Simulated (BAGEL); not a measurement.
**CH3ClFIn (SMILES [CH3][In]([F])[Cl]): a chain of runs**

We compute a single-point energy (HF/ANO-RCC-VDZP), then a single-point energy (NEVPT2(2,2)/ANO-RCC-VDZP) of CH3ClFIn. 

Program for the calculation: BAGEL 1.2.2.

## (1) The structure to begin with

CH3ClFIn has 7 atoms, charge 0, and is taken as a singlet. SMILES: `[CH3][In]([F])[Cl]`. The C1–H6 distance was set to 1.743 Å, away from the relaxed value. At this shape a bond of the SMILES string is far longer than usual.

Bond lengths: C1–In2 2.122 Å, In2–F3 1.947 Å, In2–Cl4 2.316 Å, C1–H5 1.089 Å, C1–H7 1.088 Å. Angles: C1–In2–F3 121.8°, C1–In2–Cl4 129.4°, F3–In2–Cl4 108.8°, In2–C1–H5 109.1°, In2–C1–H7 109.1°, H5–C1–H7 110.4°. A long bond or contact: C1–H6 1.743 Å.

## (2) A single-point energy at HF/ANO-RCC-VDZP (DKH2, density fitting with AutoAux) (run 1)

job.json reads:

```json
{ "bagel" : [

{
  "title" : "molecule",
  "basis" : "ano-rcc-vdzp.json",
  "df_basis" : "ano-rcc-vdzp-autoaux.json",
  "angstrom" : true,
  "dkh" : true,
  "geometry" : [
    { "atom" : "C", "xyz" : [      -0.090505,       1.086818,      -0.137410 ] },
    { "atom" : "In", "xyz" : [       0.691295,      -0.710682,      -0.949010 ] },
    { "atom" : "F", "xyz" : [       2.606295,      -0.990082,      -1.165210 ] },
    { "atom" : "Cl", "xyz" : [      -0.428105,      -2.593282,      -1.700210 ] },
    { "atom" : "H", "xyz" : [      -0.812605,       1.508418,      -0.835510 ] },
    { "atom" : "H", "xyz" : [      -0.891300,       0.725700,       1.368500 ] },
    { "atom" : "H", "xyz" : [       0.726595,       1.785818,       0.030490 ] }
  ]
},

{
  "title" : "hf"
},

{
  "title" : "print",
  "file" : "orbitals.molden",
  "orbitals" : true
}

]}
```

The basis set ANO-RCC-VDZP is read from a file made from the Basis Set Exchange's data (not shown).

Started as:

```
$ BAGEL_NUM_THREADS=1 BAGEL job.json > job.out
```

The program printed:

```text
* using 1 threads per process

  ===============================================================
  ===============================================================

  *** Geometry ***

  { "atom" : "C", "xyz" : [     -0.171030,      2.053788,     -0.259667 ] },
  { "atom" : "In", "xyz" : [      1.306358,     -1.342994,     -1.793369 ] },
  { "atom" : "F", "xyz" : [      4.925184,     -1.870984,     -2.201928 ] },
  { "atom" : "Cl", "xyz" : [     -0.809001,     -4.900593,     -3.212931 ] },
  { "atom" : "H", "xyz" : [     -1.535601,      2.850497,     -1.578885 ] },
  { "atom" : "H", "xyz" : [     -1.684313,      1.371374,      2.586090 ] },
  { "atom" : "H", "xyz" : [      1.373066,      3.374707,      0.057618 ] },

  Number of auxiliary basis functions:     1185

  Since a DF basis is specified, we compute 2- and 3-index integrals:
    o Being stored without compression. Storage requirement is 0.103 GB

  Number of basis functions:      104
  Number of electrons      :       84

    * METHOD: MOLECULE                             3.18

  *** RHF ***

  === Nuclear Repulsion ===
   473.7579269398

      * DIIS with orbital gradients will be used.

  === RHF iteration (ano-rcc-vdzp.json) ===
      0      -6476.90143121          0.01787270           0.86
      1      -6477.04961063          0.01362632           0.88
      2      -6477.18350079          0.00169102           0.88
      3      -6477.18596428          0.00066814           0.88
      4      -6477.18647728          0.00016326           0.87
      5      -6477.18651363          0.00005534           0.88
      6      -6477.18651978          0.00002309           0.88
      7      -6477.18652126          0.00000602           0.88
      8      -6477.18652133          0.00000276           0.88
      9      -6477.18652133          0.00000098           0.88
     10      -6477.18652134          0.00000052           0.88
     11      -6477.18652134          0.00000014           0.88
     12      -6477.18652134          0.00000005           0.88
     13      -6477.18652134          0.00000002           0.88
     14      -6477.18652133          0.00000001           0.88
    * SCF iteration converged.

    * Permanent dipole moment:
           (    0.848148,    -1.430030,    -0.445059) a.u.

    * METHOD: HF                                  15.89

    * METHOD: PRINT                                0.02

  ===============================================================
```

Run time: 20 s. Hardware: 1 thread of Arm Neoverse V1, shared host; peak memory 0.39 GiB.

## (3) The energy at NEVPT2(2,2)/ANO-RCC-VDZP (DKH2, density fitting with AutoAux) (run 2)

job.json reads:

```json
{ "bagel": [

{
  "title": "molecule",
  "basis": "ano-rcc-vdzp.json",
  "df_basis": "ano-rcc-vdzp-autoaux.json",
  "angstrom": "true",
  "dkh": "true",
  "geometry": [
    { "atom": "C", "xyz": [   -0.090505,    1.086818,   -0.137410 ] },
    { "atom": "In", "xyz": [    0.691295,   -0.710682,   -0.949010 ] },
    { "atom": "F", "xyz": [    2.606295,   -0.990082,   -1.165210 ] },
    { "atom": "Cl", "xyz": [   -0.428105,   -2.593282,   -1.700210 ] },
    { "atom": "H", "xyz": [   -0.812605,    1.508418,   -0.835510 ] },
    { "atom": "H", "xyz": [   -0.891300,    0.725700,    1.368500 ] },
    { "atom": "H", "xyz": [    0.726595,    1.785818,    0.030490 ] }
  ]
},
{
  "title": "hf"
},
{
  "title": "casscf",
  "nstate": 1,
  "nact": 2,
  "nclosed": 41,
  "active": [42, 45],
  "maxiter": 200,
  "natocc": "true"
},
{
  "title": "nevpt2",
  "nstate": 1,
  "nact": 2,
  "nclosed": 41,
  "active": [42, 45],
  "maxiter": 200,
  "natocc": "true",
  "ncore": 25
},
{
  "title": "print",
  "file": "orbitals.molden",
  "orbitals": "true"
}

]}
```

The basis set ANO-RCC-VDZP is read from a file made from the Basis Set Exchange's data (not shown).

Started as:

```
$ BAGEL_NUM_THREADS=1 BAGEL job.json > job.out
```

The program printed:

```text
* using 1 threads per process

  ===============================================================
  ===============================================================

  *** Geometry ***

  { "atom" : "C", "xyz" : [     -0.171030,      2.053788,     -0.259667 ] },
  { "atom" : "In", "xyz" : [      1.306358,     -1.342994,     -1.793369 ] },
  { "atom" : "F", "xyz" : [      4.925184,     -1.870984,     -2.201928 ] },
  { "atom" : "Cl", "xyz" : [     -0.809001,     -4.900593,     -3.212931 ] },
  { "atom" : "H", "xyz" : [     -1.535601,      2.850497,     -1.578885 ] },
  { "atom" : "H", "xyz" : [     -1.684313,      1.371374,      2.586090 ] },
  { "atom" : "H", "xyz" : [      1.373066,      3.374707,      0.057618 ] },

  Number of auxiliary basis functions:     1185

  Since a DF basis is specified, we compute 2- and 3-index integrals:
    o Being stored without compression. Storage requirement is 0.103 GB

  Number of basis functions:      104
  Number of electrons      :       84

    * METHOD: MOLECULE                             3.18

  *** RHF ***

  === Nuclear Repulsion ===
   473.7579269398

      * DIIS with orbital gradients will be used.

  === RHF iteration (ano-rcc-vdzp.json) ===
      0      -6476.90143121          0.01787270           0.88
      1      -6477.04961063          0.01362632           0.88
      2      -6477.18350079          0.00169102           0.88
      3      -6477.18596428          0.00066814           0.89
      4      -6477.18647728          0.00016326           0.89
      5      -6477.18651363          0.00005534           0.87
      6      -6477.18651978          0.00002309           0.85
      7      -6477.18652126          0.00000602           0.87
      8      -6477.18652133          0.00000276           0.88
      9      -6477.18652133          0.00000098           0.88
     10      -6477.18652134          0.00000052           0.87
     11      -6477.18652134          0.00000014           0.87
     12      -6477.18652134          0.00000005           0.87
     13      -6477.18652134          0.00000002           0.87
     14      -6477.18652133          0.00000001           0.88
    * SCF iteration converged.

    * Permanent dipole moment:
           (    0.848148,    -1.430030,    -0.445059) a.u.

    * METHOD: HF                                  15.81

  ---------------------------
      CASSCF calculation
  ---------------------------

    ==== Active orbitals : =====
         Orbital 42
         Orbital 45
    ============================

    * nstate   :      1
    * nclosed  :     41
    * nact     :      2
    * nvirt    :     61
  === CASSCF iteration (ano-rcc-vdzp.json) ===

    * Using the second-order algorithm

      0  0     -6477.18978937     4.29e-04      0.25

      1  0     -6477.21636932     1.59e-03      3.58

      2  0     -6477.22434946     4.52e-04      3.71

      3  0     -6477.22498331     8.32e-05      3.83

      4  0     -6477.22499101     2.01e-05      3.85

      5  0     -6477.22499127     5.10e-06      3.85

      6  0     -6477.22499128     1.35e-06      3.84

      7  0     -6477.22499128     3.60e-07      3.82

      8  0     -6477.22499127     9.60e-08      3.70

      9  0     -6477.22499127     2.54e-08      3.54

     10  0     -6477.22499128     7.14e-09      3.36

    * Second-order optimization converged. *

     guess   0:   closed 1.                   open ..

  === FCI iteration ===

      0  0     -6477.18459750     8.24e-02      0.00
      1  0     -6477.22498074     1.15e-03      0.00
      2  0 *   -6477.22499128     1.80e-16      0.00

     * ci vector, state   0, <S^2> = 0.0000
       2.     0.9712581371
       .2    -0.2380286350

    * METHOD: CASSCF                              40.58

    * freezing 25 orbitals

  === DF-NEVPT2 calculation ===

    * 3-index integral transformation done
    * assembly done

      NEVPT2 correlation energy:   -0.9244968010      0.38

          (+0)     -0.8132369929
          (+0)'    -0.0713833902
          (+1)     -0.0061919572
          (+1)'    -0.0000844508
          (+2)     -0.0003371467
          (-1)     -0.0282382808
          (-1)'    -0.0002180651
          (-2)     -0.0048065173

      NEVPT2 total energy:       -6478.1494880841

    * METHOD: NEVPT2                               1.61

    * METHOD: PRINT                                0.02

  ===============================================================
```

Run time: 62 s. Hardware: 1 thread of Arm Neoverse V1, shared host; peak memory 0.41 GiB.

## (4) Summary of results

| quantity | value |
| --- | --- |
| run 1, HF/ANO-RCC-VDZP: total energy | -6477.18652 Eh |
| run 1, HF/ANO-RCC-VDZP: dipole moment | 4.37 D |
| run 1, HF/ANO-RCC-VDZP: HOMO energy | -11.70 eV |
| run 1, HF/ANO-RCC-VDZP: LUMO energy | 0.43 eV |
| run 1, HF/ANO-RCC-VDZP: HOMO–LUMO gap | 12.13 eV |
| run 2, NEVPT2(2,2)/ANO-RCC-VDZP: total energy | -6478.14949 Eh |
